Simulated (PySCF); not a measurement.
# MoBr₆ (-2): ligand-field states

Wanted: ligand-field states for MoBr₆ (-2).

Programs: PySCF 2.14.0, with routines of our own; each step states its level. All values are computed. Atoms count from 0.

### 1 The system as given

7 atoms, charge -2, states of the metal's open shell are computed; geometry from: model geometry, bond lengths from ionic radii.

### 2 Ligand-field states: state-averaged CASSCF in water

The job: settings as JSON, then the geometry in Å.

```
{"job": {"kind": "lf", "basis": {"metal": "x2c-TZVPall", "ligand": "x2c-SVPall"}, "nevpt": true, "solvent": "water"}, "charge": -2, "metal": "Mo", "open_shell": "d2"}
Mo     0.000000     0.000000     0.000000
Br     0.000000     0.000000     2.510000
Br     0.000000     0.000000    -2.510000
Br     2.510000     0.000000     0.000000
Br    -2.510000     0.000000     0.000000
Br     0.000000     2.510000     0.000000
Br    -0.000000    -2.510000     0.000000
```

Method: state-averaged CASSCF of the metal d shell, SC-NEVPT2 on the averaged canonical orbitals, state-interaction spin-orbit coupling.

Command:

```
OMP_NUM_THREADS=1 python lf_run.py task.json out
```

One launch serves the whole session: the jobs run in the order shown.

Output:

```text
basis functions 255, electrons 254, active (2e, 5o)
stage 1: DIIS on the effective Fock matrix, level shift 0.30
cycle   1  E = -19668.2757989942  dE = -1.967e+04  max|g| = 1.075e+00
cycle   2  E = -19668.0860344850  dE =  1.898e-01  max|g| = 1.272e+00
cycle   3  E = -19669.8146419904  dE = -1.729e+00  max|g| = 7.123e-01
cycle   4  E = -19670.4866287398  dE = -6.720e-01  max|g| = 4.060e-01
cycle   5  E = -19670.5705290671  dE = -8.390e-02  max|g| = 2.389e-01
cycle   6  E = -19670.6196955336  dE = -4.917e-02  max|g| = 7.065e-02
cycle   7  E = -19670.6206913693  dE = -9.958e-04  max|g| = 8.041e-02
cycle   8  E = -19670.6260202300  dE = -5.329e-03  max|g| = 4.847e-02
cycle   9  E = -19670.6276902928  dE = -1.670e-03  max|g| = 3.758e-02
cycle  10  E = -19670.6284965676  dE = -8.063e-04  max|g| = 1.495e-02
cycle  11  E = -19670.6286368639  dE = -1.403e-04  max|g| = 1.230e-02
...
cycle  34  E = -19670.6288288160  dE = -1.921e-08  max|g| = 2.441e-04
cycle  35  E = -19670.6288288313  dE = -1.538e-08  max|g| = 2.117e-04
cycle  36  E = -19670.6288288430  dE = -1.165e-08  max|g| = 1.835e-04
cycle  37  E = -19670.6288288515  dE = -8.484e-09  max|g| = 1.594e-04
cycle  38  E = -19670.6288288579  dE = -6.385e-09  max|g| = 1.389e-04
cycle  39  E = -19670.6288288627  dE = -4.846e-09  max|g| = 1.179e-04
cycle  40  E = -19670.6288288664  dE = -3.722e-09  max|g| = 1.020e-04
stage 2: quasi-Newton rotations from the point of smallest gradient
cycle  43  E = -19670.6288288742  dE = -7.734e-09  max|g| = 5.387e-05
cycle  44  E = -19670.6288288776  dE = -3.420e-09  max|g| = 1.028e-05
cycle  45  E = -19670.6288288779  dE = -3.056e-10  max|g| = 5.428e-06
converged average energy = -19670.6288288779

 mult deg   label        CASSCF/cm-1   NEVPT2/cm-1
   3   3   3T1g                0.0           0.0
   1   3   1T2g             9115.9        7649.6
   1   2   1Eg              9350.2        7832.2
   1   1   1A1g            21387.5       17653.8
   3   3   3T2g            22446.4       25644.9
   3   3   3T1g            29687.1       30349.1
   1   3   1T2g            30946.3       32226.0
   1   3   1T1g            33477.0       34174.2
   3   1   3A2g            46841.0       51423.4
   1   2   1Eg             55451.4       57597.8
   1   1   1A1g            65301.8       63866.1

spin-orbit levels / cm-1
      0.00  x2  3T1g 0.99
     15.89  x3  3T1g 0.99
    941.34  x3  3T1g 1.00
   1324.09  x1  3T1g 1.00
   8176.26  x3  1T2g 0.99
   8377.55  x2  1Eg 0.99
  18202.31  x1  1A1g 0.99
  25755.96  x1  3T2g 1.00
  25939.70  x3  3T2g 0.99
  26308.66  x2  3T2g 0.99
  26313.40  x3  3T2g 0.99
  30385.33  x1  3T1g 1.00
  30620.90  x3  3T1g 0.99
  30971.25  x3  3T1g 0.92 1T2g 0.08
  31164.02  x2  3T1g 0.99
  32895.67  x3  1T2g 0.92 3T1g 0.08
  34734.25  x3  1T1g 0.99
  51958.01  x3  3A2g 1.00
  58126.46  x2  1Eg 1.00
  64398.95  x1  1A1g 1.00
```

Run time: 2.5 min. Hardware: 1 thread of Arm Neoverse V2, shared host; peak memory 0.95 GiB.

Warnings kept with the result: strongly covalent, metal-shell active space is small for this complex.

In short:

```
             quantity     value
spin-orbit constant ζ  508 cm⁻¹
```

Powder susceptibility:

```
T (K)  χT (cm³ K/mol)  μ(eff)
    2           0.028    0.48
    5           0.070    0.75
   10           0.121    0.98
   20           0.160    1.13
   30           0.176    1.19
   50           0.198    1.26
   75           0.221    1.33
  100           0.244    1.40
  150           0.287    1.52
  200           0.331    1.63
  250           0.374    1.73
  300           0.416    1.82
```

Orbitals, density, ELF and potential are computed afterwards from the orbital file.

The spin density lies nearest to Mo0 84 %.

### 3 Ligand-field states: state-averaged CASSCF (bond length × 0.92) in water

The job: settings as JSON, then the geometry in Å.

```
{"job": {"kind": "lf", "basis": {"metal": "x2c-TZVPall", "ligand": "x2c-SVPall"}, "nevpt": true, "solvent": "water", "reuse": true}, "charge": -2, "metal": "Mo", "open_shell": "d2"}
Mo     0.000000     0.000000     0.000000
Br     0.000000     0.000000     2.309200
Br     0.000000     0.000000    -2.309200
Br     2.309200     0.000000     0.000000
Br    -2.309200     0.000000     0.000000
Br     0.000000     2.309200     0.000000
Br    -0.000000    -2.309200     0.000000
```

Method: state-averaged CASSCF of the metal d shell, SC-NEVPT2 on the averaged canonical orbitals, state-interaction spin-orbit coupling.

Output:

```text
basis functions 255, electrons 254, active (2e, 5o)
start from the orbitals of the previous structure
stage 1: DIIS on the effective Fock matrix, level shift 0.30
cycle   1  E = -19657.9435786030  dE = -1.966e+04  max|g| = 1.370e+01
cycle   2  E = -19669.7535146569  dE = -1.181e+01  max|g| = 8.814e-01
cycle   3  E = -19670.1268919232  dE = -3.734e-01  max|g| = 5.535e-01
cycle   4  E = -19670.4429943446  dE = -3.161e-01  max|g| = 6.772e-02
cycle   5  E = -19670.4521605613  dE = -9.166e-03  max|g| = 3.829e-02
cycle   6  E = -19670.4544701680  dE = -2.310e-03  max|g| = 2.228e-02
cycle   7  E = -19670.4550817155  dE = -6.115e-04  max|g| = 1.308e-02
cycle   8  E = -19670.4552713358  dE = -1.896e-04  max|g| = 6.954e-03
cycle   9  E = -19670.4553319568  dE = -6.062e-05  max|g| = 3.629e-03
cycle  10  E = -19670.4553490368  dE = -1.708e-05  max|g| = 1.814e-03
cycle  11  E = -19670.4553536691  dE = -4.632e-06  max|g| = 9.801e-04
cycle  12  E = -19670.4553549443  dE = -1.275e-06  max|g| = 5.498e-04
cycle  13  E = -19670.4553552886  dE = -3.443e-07  max|g| = 2.990e-04
cycle  14  E = -19670.4553553874  dE = -9.880e-08  max|g| = 1.723e-04
cycle  15  E = -19670.4553554170  dE = -2.961e-08  max|g| = 9.585e-05
cycle  16  E = -19670.4553554254  dE = -8.396e-09  max|g| = 5.349e-05
cycle  17  E = -19670.4553554278  dE = -2.430e-09  max|g| = 2.946e-05
cycle  18  E = -19670.4553554286  dE = -7.421e-10  max|g| = 1.609e-05
cycle  19  E = -19670.4553554288  dE = -2.146e-10  max|g| = 8.797e-06
converged average energy = -19670.4553554288

 mult deg   label        CASSCF/cm-1   NEVPT2/cm-1
   3   3   3T1g                0.0           0.0
   1   3   1T2g             8018.8        6654.4
   1   2   1Eg              8372.3        6883.8
   1   1   1A1g            19493.9       15455.0
   3   3   3T2g            31738.2       34081.5
   3   3   3T1g            38277.9       38202.9
   1   3   1T2g            39123.1       39729.7
   1   3   1T1g            41731.0       41537.8
   3   1   3A2g            65040.3       68165.6
   1   2   1Eg             73004.2       73753.7
   1   1   1A1g            81628.7       79187.3

spin-orbit levels / cm-1
      0.00  x2  3T1g 0.99
      7.86  x3  3T1g 0.99
    890.49  x3  3T1g 1.00
   1234.73  x1  3T1g 0.99
   7165.05  x3  1T2g 0.99
   7402.85  x2  1Eg 0.99
  15998.43  x1  1A1g 0.99
  34166.43  x1  3T2g 1.00
  34335.89  x3  3T2g 0.99
  34690.31  x2  3T2g 0.98
  34703.72  x3  3T2g 0.99
  38239.80  x1  3T1g 1.00
  38461.72  x3  3T1g 0.99
  38748.01  x3  3T1g 0.89 1T2g 0.11
  38976.42  x2  3T1g 0.98
  40395.78  x3  1T2g 0.89 3T1g 0.11
  42071.28  x3  1T1g 0.99
  68656.33  x3  3A2g 1.00
  74242.27  x2  1Eg 1.00
  79677.28  x1  1A1g 1.00
```

Wall time 72 s (1 thread of Arm Neoverse V2, shared host); peak memory 0.91 GiB.

Warnings kept with the result: an active orbital is not mainly the metal shell.

An active orbital is only 64 % metal, under the run's own bar for a metal shell, so levels, ζ, ground spin and magnetism of this run may not be those of the metal's shell and are not read here.

### 4 Ligand-field states: state-averaged CASSCF (bond length × 0.95) in water

The job: settings as JSON, then the geometry in Å.

```
{"job": {"kind": "lf", "basis": {"metal": "x2c-TZVPall", "ligand": "x2c-SVPall"}, "nevpt": true, "solvent": "water", "reuse": true}, "charge": -2, "metal": "Mo", "open_shell": "d2"}
Mo     0.000000     0.000000     0.000000
Br     0.000000     0.000000     2.384500
Br     0.000000     0.000000    -2.384500
Br     2.384500     0.000000     0.000000
Br    -2.384500     0.000000     0.000000
Br     0.000000     2.384500     0.000000
Br    -0.000000    -2.384500     0.000000
```

Level: state-averaged CASSCF of the metal d shell, SC-NEVPT2 on the averaged canonical orbitals, state-interaction spin-orbit coupling.

Output:

```text
basis functions 255, electrons 254, active (2e, 5o)
start from the orbitals of the previous structure
stage 1: DIIS on the effective Fock matrix, level shift 0.30
cycle   1  E = -19667.5419552105  dE = -1.967e+04  max|g| = 7.107e+00
cycle   2  E = -19670.4585007828  dE = -2.917e+00  max|g| = 3.928e-01
cycle   3  E = -19670.5377602188  dE = -7.926e-02  max|g| = 1.073e-01
cycle   4  E = -19670.5449098991  dE = -7.150e-03  max|g| = 2.451e-02
cycle   5  E = -19670.5458074599  dE = -8.976e-04  max|g| = 1.783e-02
cycle   6  E = -19670.5460689763  dE = -2.615e-04  max|g| = 7.897e-03
cycle   7  E = -19670.5461523006  dE = -8.332e-05  max|g| = 4.676e-03
cycle   8  E = -19670.5461809215  dE = -2.862e-05  max|g| = 2.528e-03
cycle   9  E = -19670.5461903555  dE = -9.434e-06  max|g| = 1.386e-03
cycle  10  E = -19670.5461928438  dE = -2.488e-06  max|g| = 7.254e-04
cycle  11  E = -19670.5461935403  dE = -6.965e-07  max|g| = 3.660e-04
cycle  12  E = -19670.5461937217  dE = -1.814e-07  max|g| = 1.818e-04
cycle  13  E = -19670.5461937736  dE = -5.189e-08  max|g| = 9.488e-05
cycle  14  E = -19670.5461937873  dE = -1.376e-08  max|g| = 4.804e-05
cycle  15  E = -19670.5461937916  dE = -4.293e-09  max|g| = 2.973e-05
cycle  16  E = -19670.5461937928  dE = -1.175e-09  max|g| = 1.532e-05
cycle  17  E = -19670.5461937932  dE = -3.638e-10  max|g| = 9.200e-06
converged average energy = -19670.5461937932

 mult deg   label        CASSCF/cm-1   NEVPT2/cm-1
   3   3   3T1g                0.0           0.0
   1   3   1T2g             8482.0        7069.6
   1   2   1Eg              8770.0        7274.5
   1   1   1A1g            20335.2       16385.4
   3   3   3T2g            27852.2       30594.1
   3   3   3T1g            34694.3       34976.7
   1   3   1T2g            35727.9       36652.6
   1   3   1T1g            38311.5       38532.2
   3   1   3A2g            57396.5       61267.0
   1   2   1Eg             65670.9       67150.6
   1   1   1A1g            74800.9       72976.1

spin-orbit levels / cm-1
      0.00  x2  3T1g 0.99
     10.63  x3  3T1g 0.99
    910.72  x3  3T1g 1.00
   1270.30  x1  3T1g 1.00
   7587.17  x3  1T2g 0.99
   7803.78  x2  1Eg 0.99
  16931.98  x1  1A1g 0.99
  30688.01  x1  3T2g 1.00
  30863.02  x3  3T2g 0.99
  31224.45  x2  3T2g 0.98
  31234.71  x3  3T2g 0.99
  35012.24  x1  3T1g 1.00
  35240.38  x3  3T1g 0.99
  35552.45  x3  3T1g 0.90 1T2g 0.10
  35765.55  x2  3T1g 0.99
  37318.78  x3  1T2g 0.90 3T1g 0.09
  39075.30  x3  1T1g 0.99
  61773.85  x3  3A2g 1.00
  67654.15  x2  1Eg 1.00
  73481.80  x1  1A1g 1.00
```

Wall time 69 s (1 thread of Arm Neoverse V2, shared host); peak memory 0.89 GiB.

Warnings kept with the result: strongly covalent, metal-shell active space is small for this complex.

Key values:

```
             quantity     value
spin-orbit constant ζ  476 cm⁻¹
```

Powder susceptibility:

```
T (K)  χT (cm³ K/mol)  μ(eff)
    2           0.047    0.61
   20           0.186    1.22
  100           0.263    1.45
  300           0.435    1.86
```

### 5 Ligand-field states: state-averaged CASSCF (bond length × 0.98) in water

The job: settings as JSON, then the geometry in Å.

```
{"job": {"kind": "lf", "basis": {"metal": "x2c-TZVPall", "ligand": "x2c-SVPall"}, "nevpt": true, "solvent": "water", "reuse": true}, "charge": -2, "metal": "Mo", "open_shell": "d2"}
Mo     0.000000     0.000000     0.000000
Br     0.000000     0.000000     2.459800
Br     0.000000     0.000000    -2.459800
Br     2.459800     0.000000     0.000000
Br    -2.459800     0.000000     0.000000
Br     0.000000     2.459800     0.000000
Br    -0.000000    -2.459800     0.000000
```

Level: state-averaged CASSCF of the metal d shell, SC-NEVPT2 on the averaged canonical orbitals, state-interaction spin-orbit coupling.

Output:

```text
basis functions 255, electrons 254, active (2e, 5o)
start from the orbitals of the previous structure
stage 1: DIIS on the effective Fock matrix, level shift 0.30
cycle   1  E = -19668.4968710004  dE = -1.967e+04  max|g| = 5.765e+00
cycle   2  E = -19670.5406038813  dE = -2.044e+00  max|g| = 3.395e-01
cycle   3  E = -19670.5978112882  dE = -5.721e-02  max|g| = 6.758e-02
cycle   4  E = -19670.6023314634  dE = -4.520e-03  max|g| = 4.084e-02
cycle   5  E = -19670.6041172659  dE = -1.786e-03  max|g| = 1.349e-02
cycle   6  E = -19670.6043169614  dE = -1.997e-04  max|g| = 8.499e-03
cycle   7  E = -19670.6044183484  dE = -1.014e-04  max|g| = 5.127e-03
cycle   8  E = -19670.6044492694  dE = -3.092e-05  max|g| = 2.739e-03
cycle   9  E = -19670.6044590325  dE = -9.763e-06  max|g| = 1.438e-03
cycle  10  E = -19670.6044615437  dE = -2.511e-06  max|g| = 7.455e-04
cycle  11  E = -19670.6044621865  dE = -6.428e-07  max|g| = 3.767e-04
cycle  12  E = -19670.6044623884  dE = -2.019e-07  max|g| = 1.866e-04
cycle  13  E = -19670.6044624498  dE = -6.141e-08  max|g| = 9.786e-05
cycle  14  E = -19670.6044624678  dE = -1.804e-08  max|g| = 5.247e-05
cycle  15  E = -19670.6044624733  dE = -5.493e-09  max|g| = 3.845e-05
cycle  16  E = -19670.6044624751  dE = -1.746e-09  max|g| = 2.764e-05
cycle  17  E = -19670.6044624759  dE = -8.877e-10  max|g| = 2.017e-05
cycle  18  E = -19670.6044624763  dE = -3.311e-10  max|g| = 1.319e-05
cycle  19  E = -19670.6044624764  dE = -1.346e-10  max|g| = 1.034e-05
cycle  20  E = -19670.6044624765  dE = -5.821e-11  max|g| = 7.253e-06
converged average energy = -19670.6044624765

 mult deg   label        CASSCF/cm-1   NEVPT2/cm-1
   3   3   3T1g                0.0           0.0
   1   3   1T2g             8881.0        7432.8
   1   2   1Eg              9130.0        7622.4
   1   1   1A1g            21014.7       17186.2
   3   3   3T2g            24450.8       27487.4
   3   3   3T1g            31546.1       32083.0
   1   3   1T2g            32726.5       33881.9
   1   3   1T1g            35280.3       35811.2
   3   1   3A2g            50742.4       55091.5
   1   2   1Eg             59241.4       61177.0
   1   1   1A1g            68818.0       67296.4

spin-orbit levels / cm-1
      0.00  x2  3T1g 0.99
     13.68  x3  3T1g 0.99
    929.51  x3  3T1g 1.00
   1303.31  x1  3T1g 1.00
   7956.29  x3  1T2g 0.99
   8161.49  x2  1Eg 0.99
  17734.50  x1  1A1g 0.99
  27591.30  x1  3T2g 1.00
  27771.57  x3  3T2g 0.99
  28138.13  x2  3T2g 0.99
  28145.09  x3  3T2g 0.99
  32118.36  x1  3T1g 1.00
  32351.49  x3  3T1g 0.99
  32686.70  x3  3T1g 0.91 1T2g 0.09
  32887.36  x2  3T1g 0.99
  34550.21  x3  1T2g 0.91 3T1g 0.09
  36364.35  x3  1T1g 0.99
  55614.90  x3  3A2g 1.00
  61695.61  x2  1Eg 1.00
  67818.30  x1  1A1g 1.00
```

Wall time 77 s (1 thread of Arm Neoverse V2, shared host); peak memory 0.9 GiB.

Warnings kept with the result: strongly covalent, metal-shell active space is small for this complex.

Key values:

```
             quantity     value
spin-orbit constant ζ  496 cm⁻¹
```

Powder susceptibility:

```
T (K)  χT (cm³ K/mol)  μ(eff)
    2           0.034    0.52
   20           0.171    1.17
  100           0.251    1.42
  300           0.423    1.84
```

### 6 Ligand-field states: state-averaged CASSCF (bond length × 1.02) in water

The job: settings as JSON, then the geometry in Å.

```
{"job": {"kind": "lf", "basis": {"metal": "x2c-TZVPall", "ligand": "x2c-SVPall"}, "nevpt": true, "solvent": "water", "reuse": true}, "charge": -2, "metal": "Mo", "open_shell": "d2"}
Mo     0.000000     0.000000     0.000000
Br     0.000000     0.000000     2.560200
Br     0.000000     0.000000    -2.560200
Br     2.560200     0.000000     0.000000
Br    -2.560200     0.000000     0.000000
Br     0.000000     2.560200     0.000000
Br    -0.000000    -2.560200     0.000000
```

With the program's defaults for keys left out, this is: state-averaged CASSCF of the metal d shell, SC-NEVPT2 on the averaged canonical orbitals, state-interaction spin-orbit coupling.

Output:

```text
basis functions 255, electrons 254, active (2e, 5o)
start from the orbitals of the previous structure
stage 1: DIIS on the effective Fock matrix, level shift 0.30
cycle   1  E = -19668.2551600467  dE = -1.967e+04  max|g| = 6.423e+00
cycle   2  E = -19670.5659737586  dE = -2.311e+00  max|g| = 3.224e-01
cycle   3  E = -19670.6347652971  dE = -6.879e-02  max|g| = 7.590e-02
cycle   4  E = -19670.6393800070  dE = -4.615e-03  max|g| = 5.545e-02
cycle   5  E = -19670.6430333029  dE = -3.653e-03  max|g| = 2.316e-02
cycle   6  E = -19670.6436789032  dE = -6.456e-04  max|g| = 1.147e-02
cycle   7  E = -19670.6438083160  dE = -1.294e-04  max|g| = 7.074e-03
cycle   8  E = -19670.6438648894  dE = -5.657e-05  max|g| = 3.944e-03
cycle   9  E = -19670.6438814600  dE = -1.657e-05  max|g| = 2.039e-03
cycle  10  E = -19670.6438865267  dE = -5.067e-06  max|g| = 1.052e-03
cycle  11  E = -19670.6438879876  dE = -1.461e-06  max|g| = 5.274e-04
cycle  12  E = -19670.6438883273  dE = -3.397e-07  max|g| = 2.600e-04
cycle  13  E = -19670.6438884235  dE = -9.614e-08  max|g| = 1.259e-04
cycle  14  E = -19670.6438884519  dE = -2.847e-08  max|g| = 6.282e-05
cycle  15  E = -19670.6438884599  dE = -7.978e-09  max|g| = 3.520e-05
cycle  16  E = -19670.6438884619  dE = -1.972e-09  max|g| = 2.005e-05
cycle  17  E = -19670.6438884627  dE = -7.603e-10  max|g| = 1.651e-05
cycle  18  E = -19670.6438884630  dE = -3.201e-10  max|g| = 1.233e-05
cycle  19  E = -19670.6438884631  dE = -1.346e-10  max|g| = 9.042e-06
converged average energy = -19670.6438884631

 mult deg   label        CASSCF/cm-1   NEVPT2/cm-1
   3   3   3T1g                0.0           0.0
   1   3   1T2g             9327.5        7843.7
   1   2   1Eg              9554.7        8021.5
   1   1   1A1g            21700.5       18070.9
   3   3   3T2g            20642.0       24004.6
   3   3   3T1g            28011.0       28808.6
   1   3   1T2g            29336.1       30741.3
   1   3   1T1g            31840.7       32706.6
   3   1   3A2g            43345.3       48127.0
   1   2   1Eg             52041.1       54350.4
   1   1   1A1g            62149.8       60731.3

spin-orbit levels / cm-1
      0.00  x2  3T1g 0.99
     18.22  x3  3T1g 0.99
    952.63  x3  3T1g 1.00
   1343.92  x1  3T1g 1.00
   8373.04  x3  1T2g 0.99
   8573.01  x2  1Eg 0.99
  18618.62  x1  1A1g 0.99
  24123.14  x1  3T2g 1.00
  24310.44  x3  3T2g 0.99
  24681.17  x2  3T2g 0.99
  24683.60  x3  3T2g 0.99
  28846.51  x1  3T1g 1.00
  29083.55  x3  3T1g 0.99
  29447.43  x3  3T1g 0.92 1T2g 0.08
  29633.83  x2  3T1g 0.99
  31413.54  x3  1T2g 0.92 3T1g 0.08
  33273.53  x3  1T1g 0.99
  48673.07  x3  3A2g 1.00
  54889.10  x2  1Eg 1.00
  61275.24  x1  1A1g 1.00
```

Run time: 75 s. Hardware: 1 thread of Arm Neoverse V2, shared host; peak memory 0.9 GiB.

Warnings kept with the result: strongly covalent, metal-shell active space is small for this complex.

From this job:

```
             quantity     value
spin-orbit constant ζ  519 cm⁻¹
```

Powder susceptibility:

```
T (K)  χT (cm³ K/mol)  μ(eff)
    2           0.024    0.44
   20           0.149    1.09
  100           0.236    1.37
  300           0.410    1.81
```

(Continued in part 2 of 2.)
